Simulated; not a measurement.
# BaAl2Si2: the cost of one run

Program: an electronic-structure code. Level of theory: DFT PBE, scalar-relativistic, plane waves, PAW. These are calculated values, not measurements.

1 further run of the same task is left out (it didn't finish).

## (1) The starting structure

It takes space group Cmmm (No. 65, orthorhombic). Conventional cell: a = 3.902 Å, b = 14.682 Å, c = 3.942 Å, α = 90.00°, β = 90.00°, γ = 90.00°. Ba (site symmetry mmm) has 2 Si at 3.02 Å as nearest neighbours. Al (site symmetry m2m) has 6 Si at 2.91 to 2.92 Å as nearest neighbours. Around Si (site symmetry m2m) lie 2 Si at 2.34 Å and 6 Al at 2.91 to 2.92 Å and 1 Ba at 3.02 Å.

Structure file:

```
Ba Al Si
1.0
     1.95118   -7.34112    0.00000
     1.95118    7.34112    0.00000
     0.00000    0.00000    3.94248
Ba Al Si
1 2 2
Direct
  0.50000 0.50000 0.50000
  0.85314 0.14686 0.00000
  0.14686 0.85314 0.00000
  0.70599 0.29401 0.50000
  0.29401 0.70599 0.50000
```

This is candidate A: AlCr2B2 type (Cmmm, No. 65).

(A quick probe on a coarse mesh, which set the mesh and smearing, is not shown.)

## (3) Rough relaxation on the coarse mesh (candidate A)

Input file input.yaml:

```yaml
crystal:
  lattice:
    - [1.9511785305, -7.3411157506, 0.0]
    - [1.9511785305, 7.3411157506, 0.0]
    - [0.0, 0.0, 3.9424793445]
  atoms:
    - { symbol: Ba, position: [0.5, 0.5, 0.5] }
    - { symbol: Al, position: [0.85314, 0.14686, 0.0] }
    - { symbol: Al, position: [0.14686, 0.85314, 0.0] }
    - { symbol: Si, position: [0.70599, 0.29401, 0.5] }
    - { symbol: Si, position: [0.29401, 0.70599, 0.5] }
basis:
  ecutwfc: 420
kpoints:
  mp_grid: { grid: [4, 4, 4] }
hamiltonian:
  xc: pbe
scf:
  occupations: { method: gaussian, width: 0.1 }
  lower_state_search: "off"
output:
  forces: true
  stress: true
  eigenvalues: true
relax:
  adjacent_minimum: "off"
  f_tol: 0.04
  max_steps: 70
  cell: { stress_tol: 0.4 }
```

The run is started by

```console
dft run input.yaml --threads 1 --pin off --max-ram 2560MiB --backend cpu --events-out ev --progress --plain --runs-dir out
```

Q: Estimate wall time and peak memory on 1 thread of Arm Neoverse V1, shared host.

About 29 s, with a peak of 0.42 GiB.
